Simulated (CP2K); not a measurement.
# CH2NSn (SMILES N#[C][SnH2]): AM1

What is the vertical electron affinity of CH2NSn at AM1? 

The calculation is run with CP2K 2026.2.

1 further run of the same task is left out (set aside as unsound or not needed).

**1. The structure to begin with**

The species is CH2NSn (5 atoms), meant as a doublet with charge 0. As SMILES, `N#[C][SnH2]`. The shape is that of a PBE0-D4/def2-TZVP optimisation.

Bond lengths: N1–C2 1.154 Å, C2–Sn3 2.115 Å, Sn3–H4 1.710 Å, Sn3–H5 1.710 Å. Angles: N1–C2–Sn3 175.8°, C2–Sn3–H4 105.7°, C2–Sn3–H5 105.7°, H4–Sn3–H5 113.6°.

**2. A single-point energy at AM1**

molecule.inp

```
&GLOBAL
  PROJECT_NAME molecule
  RUN_TYPE ENERGY
  PRINT_LEVEL MEDIUM
&END GLOBAL
&FORCE_EVAL
  METHOD QS
  &DFT
    MULTIPLICITY 2
    UKS T
    ! Quickstep
    &QS
      METHOD AM1
      EPS_DEFAULT 1.0E-10
      &SE
        &COULOMB
          CUTOFF [angstrom] 50
          RC_RANGE [angstrom] 0
        &END COULOMB
        &EXCHANGE
          CUTOFF [angstrom] 50
          RC_RANGE [angstrom] 0
        &END EXCHANGE
      &END SE
    &END QS
    ! cluster boundary conditions
    &POISSON
      PERIODIC NONE
      POISSON_SOLVER ANALYTIC
    &END POISSON
    &SCF
      SCF_GUESS ATOMIC
      EPS_SCF 1.0E-07
      MAX_SCF 100
      ADDED_MOS 4
      &DIAGONALIZATION
        ALGORITHM STANDARD
      &END DIAGONALIZATION
      &MIXING
        METHOD DIRECT_P_MIXING
        ALPHA 0.4
      &END MIXING
    &END SCF
    &PRINT
      &MOMENTS
        PERIODIC F
        REFERENCE COM
        MAX_MOMENT 1
      &END MOMENTS
      &MO ON
        ENERGIES T
        OCCUPATION_NUMBERS T
        NDIGITS 6
        &EACH
          QS_SCF 0
        &END EACH
        ADD_LAST NUMERIC
      &END MO
      &HIRSHFELD OFF
      &END HIRSHFELD
    &END PRINT
  &END DFT
  &SUBSYS
    &CELL
      ABC 18.5 19.5 18.8
      PERIODIC NONE
    &END CELL
    &COORD
      N     10.491150     8.009950    10.824800
      C     10.163350     8.694150     9.955200
      Sn     9.666950     9.876750     8.272900
      H      8.008850     9.583850     7.975200
      H     10.006350    11.490050     8.726600
    &END COORD
  &END SUBSYS
&END FORCE_EVAL
```

Command:

```bash
OMP_NUM_THREADS=1 cp2k.psmp molecule.inp > molecule.out
```

Standard output:

```text
CP2K| version string:                                       CP2K version 2026.2
[...]
 GLOBAL| Method name                                                        CP2K
[...]
 GLOBAL| Run type                                                         ENERGY
[...]
                             - Atoms:                                          5
[...]
                             - Spherical basis functions:                     14
[...]
 Number of electrons:                                                          8
[...]
     1 P_Mix/Diag. 0.40E+00    0.0     0.45898282       -12.7454152663 -1.27E+01
[...]
    27 DIIS/Diag.  0.44E-07    0.0     0.00000003       -16.3090465014 -1.21E-13
  *** SCF run converged in    27 steps ***
  Core-core repulsion energy [eV]:                            501.55007687632354
  Core Hamiltonian energy [eV]:                              -686.06039349769844
  Two-electron integral energy [eV]:                         -518.56281612547059
  Electronic energy [eV]:                                    -945.34180156043385
  Total energy [eV]:                                         -443.79172468411031
  Atomic reference energy [eV]:                               446.66538041532186
  Heat of formation [kcal/mol]:                                66.26808069242320
[...]
 SE_DIPOLE| Moment [Debye]          0.44642892      -1.83569945       3.47757061
 SE_DIPOLE| Derivative [a.u.]       0.00000000       0.00000000       0.00000000
 ENERGY| Total FORCE_EVAL ( QS ) energy [hartree]            -16.309046501403248
[...]
```

It took 0.3 s on 1 thread of Arm Neoverse V1, shared host.

**3. The singlet anion**

job.inp

```
&GLOBAL
  PROJECT_NAME job
  RUN_TYPE ENERGY
  PRINT_LEVEL MEDIUM
&END GLOBAL
&FORCE_EVAL
  METHOD Quickstep
  &DFT
    CHARGE -1
    MULTIPLICITY 1
    &QS
      METHOD AM1
      EPS_DEFAULT 1.0E-10
      &SE
        &COULOMB
          CUTOFF [angstrom] 50
          RC_RANGE [angstrom] 0
        &END COULOMB
        &EXCHANGE
          CUTOFF [angstrom] 50
          RC_RANGE [angstrom] 0
        &END EXCHANGE
      &END SE
    &END QS
    &POISSON
      PERIODIC NONE
      POISSON_SOLVER ANALYTIC
    &END POISSON
    &SCF
      SCF_GUESS ATOMIC
      EPS_SCF 1.0E-07
      MAX_SCF 100
      ADDED_MOS 4
      &DIAGONALIZATION
        ALGORITHM STANDARD
      &END DIAGONALIZATION
      &MIXING
        METHOD DIRECT_P_MIXING
        ALPHA 0.4
      &END MIXING
    &END SCF
    &PRINT
      &MOMENTS
        PERIODIC F
        REFERENCE COM
        MAX_MOMENT 1
      &END MOMENTS
      &MO ON
        ENERGIES T
        OCCUPATION_NUMBERS T
        NDIGITS 6
        &EACH
          QS_SCF 0
        &END EACH
        ADD_LAST NUMERIC
      &END MO
      &HIRSHFELD OFF
      &END HIRSHFELD
    &END PRINT
  &END DFT
  &SUBSYS
    &CELL
      ABC [angstrom] 18.5 19.5 18.8
      PERIODIC NONE
    &END CELL
    &COORD
      N     10.491150     8.009950    10.824800
      C     10.163350     8.694150     9.955200
      Sn     9.666950     9.876750     8.272900
      H      8.008850     9.583850     7.975200
      H     10.006350    11.490050     8.726600
    &END COORD
  &END SUBSYS
&END FORCE_EVAL
```

Command:

```bash
OMP_NUM_THREADS=1 cp2k.psmp job.inp > job.out
```

Standard output:

```text
CP2K| version string:                                       CP2K version 2026.2
[...]
 GLOBAL| Method name                                                        CP2K
[...]
 GLOBAL| Run type                                                         ENERGY
[...]
                             - Atoms:                                          5
[...]
                             - Spherical basis functions:                     14
[...]
 Number of electrons:                                                         16
[...]
     1 P_Mix/Diag. 0.40E+00    0.0     0.89650469       -12.9284608767 -1.29E+01
[...]
    21 DIIS/Diag.  0.16E-07    0.0     0.00000002       -16.3838807509 -2.13E-14
  *** SCF run converged in    21 steps ***
  Core-core repulsion energy [eV]:                            501.55007687632354
  Core Hamiltonian energy [eV]:                              -714.64866103599400
  Two-electron integral energy [eV]:                         -465.45896802379445
  Electronic energy [eV]:                                    -947.37814504789128
  Total energy [eV]:                                         -445.82806817156768
  Atomic reference energy [eV]:                               446.66538041532186
  Heat of formation [kcal/mol]:                                19.30888057716741
[...]
 SE_DIPOLE| Moment [Debye]          0.83374147      -1.54708579       1.71666719
 SE_DIPOLE| Derivative [a.u.]       0.00000000       0.00000000       0.00000000
 ENERGY| Total FORCE_EVAL ( QS ) energy [hartree]            -16.383880750855312
[...]
```

It took 0.28 s on 1 thread of Arm Neoverse V1, shared host.

**4. Outcome**

At AM1:

```
                                          quantity          value
                      doublet CH2NSn: total energy   -16.30905 Eh
                     doublet CH2NSn: dipole moment         3.96 D
doublet CH2NSn: HOMO energy (highest over α and β)       -9.90 eV
 doublet CH2NSn: LUMO energy (lowest over α and β)       -1.76 eV
                 doublet CH2NSn: heat of formation  66.3 kcal/mol
                       singlet anion: total energy   -16.38388 Eh
                        singlet anion: HOMO energy       -2.32 eV
                        singlet anion: LUMO energy        6.43 eV
                      singlet anion: HOMO–LUMO gap        8.75 eV
                  singlet anion: heat of formation  19.3 kcal/mol
 vertical electron affinity (to the singlet anion)       2.036 eV
```

At fixed nuclei the extra electron is bound by 2.04 eV (47 kcal/mol). A minimal valence basis can't be trusted even for the sign of an electron affinity.
